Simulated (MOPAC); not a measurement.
# CH4AlBBrGa (SMILES [AlH2][Ga]1[CH2][B]1Br) at PM6-DH+ (COSMO hexane)

Aim: the energy difference between two shapes of CH4AlBBrGa at PM6-DH+ (COSMO hexane), from 2 runs. The job is set up through an ASE script.

Program for the calculation: MOPAC 23.2.5.

2 further runs of the same task are left out: 1 that didn't finish, 1 set aside as unsound or not needed.

## 1. The structure to begin with

CH4AlBBrGa: 9 atoms, total charge 0, spin state singlet. As SMILES, `[AlH2][Ga]1[CH2][B]1Br`. The shape comes from a force field and isn't a relaxed structure.

Bond lengths: Al1–Ga2 2.306 Å, Ga2–C3 1.791 Å, Ga2–B4 2.050 Å, C3–B4 1.641 Å, B4–Br5 1.971 Å, Al1–H6 1.603 Å, Al1–H7 1.611 Å, C3–H8 1.152 Å, C3–H9 1.064 Å. Some angles: Al1–Ga2–C3 85.8°, Al1–Ga2–B4 76.5°, C3–Ga2–B4 50.0°, Ga2–C3–B4 73.2°, Ga2–B4–C3 56.8°, Ga2–B4–Br5 128.2°, C3–B4–Br5 149.9°, Ga2–Al1–H6 126.5°, Ga2–Al1–H7 55.1°, Ga2–C3–H8 176.5°.

## 2. Energy and gradient at PM6-DH+ (COSMO hexane)

File mol.xyz:

```xyz
9

Al    -0.269200     1.792800     0.025200
Ga    -1.141700    -0.303700    -0.373800
C     -0.132700    -0.842400     1.004300
B      0.878200    -0.637600    -0.271900
Br     2.058900    -1.404800    -1.651400
H      0.742500     2.600700    -0.919800
H     -1.747900     1.501700    -0.543100
H      0.571200    -1.159700     1.859700
H     -0.870800    -1.593500     0.853600
```

File job.py:

```python
from ase.calculators.mopac import MOPAC
from ase.io import read

atoms = read("mol.xyz")
calc = MOPAC(label="job", method="PM6-DH+", task="1SCF GRADIENTS SHIFT=5 ITRY=50 EPS=1.88 THREADS=1 AUX(PRECISION=6)")
atoms.calc = calc
epot = atoms.get_potential_energy()
print("E =", round(epot, 6), "eV")
print("forces (eV/A):")
for sym, f in zip(atoms.get_chemical_symbols(), atoms.get_forces()):
    print(f"{sym:2s} {f[0]:10.5f} {f[1]:10.5f} {f[2]:10.5f}")
homo, lumo = calc.get_homo_lumo_levels()
print(f"HOMO {homo:.3f} eV, LUMO {lumo:.3f} eV, gap {lumo - homo:.3f} eV")
print("heat of formation (kcal/mol): %.4f" % (calc.get_final_heat_of_formation() / 0.0433641153))
```

On the command line:

```sh
$ export ASE_MOPAC_COMMAND="mopac PREFIX.mop > /dev/null 2>&1"
$ python job.py
```

What it wrote:

```text
E = 10.915801 eV
forces (eV/A):
Al    2.39397   -3.62269   -2.31068
Ga  -10.52446    9.23017   -5.59772
C     6.73521   -2.49047    4.10098
B     7.06731   -1.16887   -0.44975
Br   -0.56973    0.70431    1.47587
H    -0.23924    0.47002    1.01883
H    -2.56767   -0.62833    0.04374
H    -1.61201    1.23271   -0.33116
H    -0.68337   -3.72686    2.04989
HOMO -7.547 eV, LUMO -1.776 eV, gap 5.771 eV
heat of formation (kcal/mol): 251.7243
```

The calculator wrote job.mop:

```
PM6-DH+ 1SCF GRADIENTS SHIFT=5 ITRY=50 EPS=1.88 THREADS=1 AUX(PRECISION=6) DISP RELSCF=0.0001 
Title: ASE calculation

 Al -0.2692 1 1.7928 1 0.0252 1
 Ga -1.1417 1 -0.3037 1 -0.3738 1
 C  -0.1327 1 -0.8424 1 1.0043 1
 B  0.8782 1 -0.6376 1 -0.2719 1
 Br 2.0589 1 -1.4048 1 -1.6514 1
 H  0.7425 1 2.6007 1 -0.9198 1
 H  -1.7479 1 1.5017 1 -0.5431 1
 H  0.5712 1 -1.1597 1 1.8597 1
 H  -0.8708 1 -1.5935 1 0.8536 1
```

Run time: 0.97 s. Hardware: 1 thread of Arm Neoverse N1, shared host.

## 3. The distorted shape

File mopac_ase.py:

```python
from ase.calculators.mopac import MOPAC
from ase import Atoms

molecule = Atoms(
    ['Al', 'Ga', 'C', 'B', 'Br', 'H', 'H', 'H', 'H'],
    positions=[
        [-0.223147, 1.662835, 0.128973],
        [-1.162058, -0.018092, -0.413971],
        [-0.045630, -0.798633, 0.905251],
        [0.711279, -0.603061, -0.229657],
        [2.258166, -1.391593, -1.711142],
        [0.683905, 2.517279, -0.934963],
        [-1.782705, 1.542383, -0.465043],
        [0.592035, -1.135592, 1.857894],
        [-0.908634, -1.446687, 0.816534],
    ],
)
pm = MOPAC(label="job", method="PM6-DH+", task="1SCF GRADIENTS SHIFT=5 ITRY=50 EPS=1.88 AUX(PRECISION=6) THREADS=1", charge=0)
molecule.calc = pm
energy = molecule.get_potential_energy()
print("E =", round(energy, 6), "eV")
print("forces (eV/A):")
for sym, f in zip(molecule.get_chemical_symbols(), molecule.get_forces()):
    print(f"{sym:2s} {f[0]:10.5f} {f[1]:10.5f} {f[2]:10.5f}")
```

On the command line:

```sh
$ export ASE_MOPAC_COMMAND="mopac PREFIX.mop > /dev/null 2>&1"
$ python mopac_ase.py
```

What it wrote:

```text
E = 11.275343 eV
forces (eV/A):
Al    5.70208    2.99385   -1.07260
Ga  -13.90273    6.02804   -4.72136
C     2.22831   -3.74359    9.09573
B    15.40326   -4.32057   -6.66702
Br   -2.15098    1.43187    2.46944
H    -0.25394    0.40042    1.31642
H    -4.15515   -1.10404   -0.73801
H    -1.80349    1.17743   -0.97595
H    -1.06735   -2.86341    1.29335
```

The calculator wrote job.mop:

```
PM6-DH+ 1SCF GRADIENTS SHIFT=5 ITRY=50 EPS=1.88 AUX(PRECISION=6) THREADS=1 DISP RELSCF=0.0001 
Title: ASE calculation

 Al -0.223147 1 1.662835 1 0.128973 1
 Ga -1.162058 1 -0.018092 1 -0.413971 1
 C  -0.04563 1 -0.798633 1 0.905251 1
 B  0.711279 1 -0.603061 1 -0.229657 1
 Br 2.258166 1 -1.391593 1 -1.711142 1
 H  0.683905 1 2.517279 1 -0.934963 1
 H  -1.782705 1 1.542383 1 -0.465043 1
 H  0.592035 1 -1.135592 1 1.857894 1
 H  -0.908634 1 -1.446687 1 0.816534 1
```

Run time: 0.26 s. Hardware: 1 thread of Arm Neoverse N1, shared host.

## 4. Results

At PM6-DH+ (COSMO hexane):

| quantity | value |
| --- | --- |
| first shape: total energy | -20.60811 Eh |
| first shape: dipole moment | 6.68 D |
| first shape: HOMO energy | -7.55 eV |
| first shape: LUMO energy | -1.78 eV |
| first shape: HOMO–LUMO gap | 5.77 eV |
| first shape: dispersion energy | -1.88 kJ/mol |
| first shape: heat of formation at this unrelaxed shape | 251.7 kcal/mol |
| first shape: largest force on an atom | 15.076 eV/Å |
| distorted shape: total energy | -20.59493 Eh |
| distorted shape: dipole moment | 8.23 D |
| distorted shape: HOMO energy | -8.20 eV |
| distorted shape: LUMO energy | -1.81 eV |
| distorted shape: HOMO–LUMO gap | 6.38 eV |
| distorted shape: dispersion energy | -1.79 kJ/mol |
| distorted shape: heat of formation at this unrelaxed shape | 260.0 kcal/mol |
| distorted shape: largest force on an atom | 17.331 eV/Å |
| energy change with the atoms displaced | 0.360 eV |

With the atoms displaced the energy rises by 0.36 eV (34.7 kJ/mol). The first shape isn't relaxed at this level, so the change isn't measured from a minimum. 
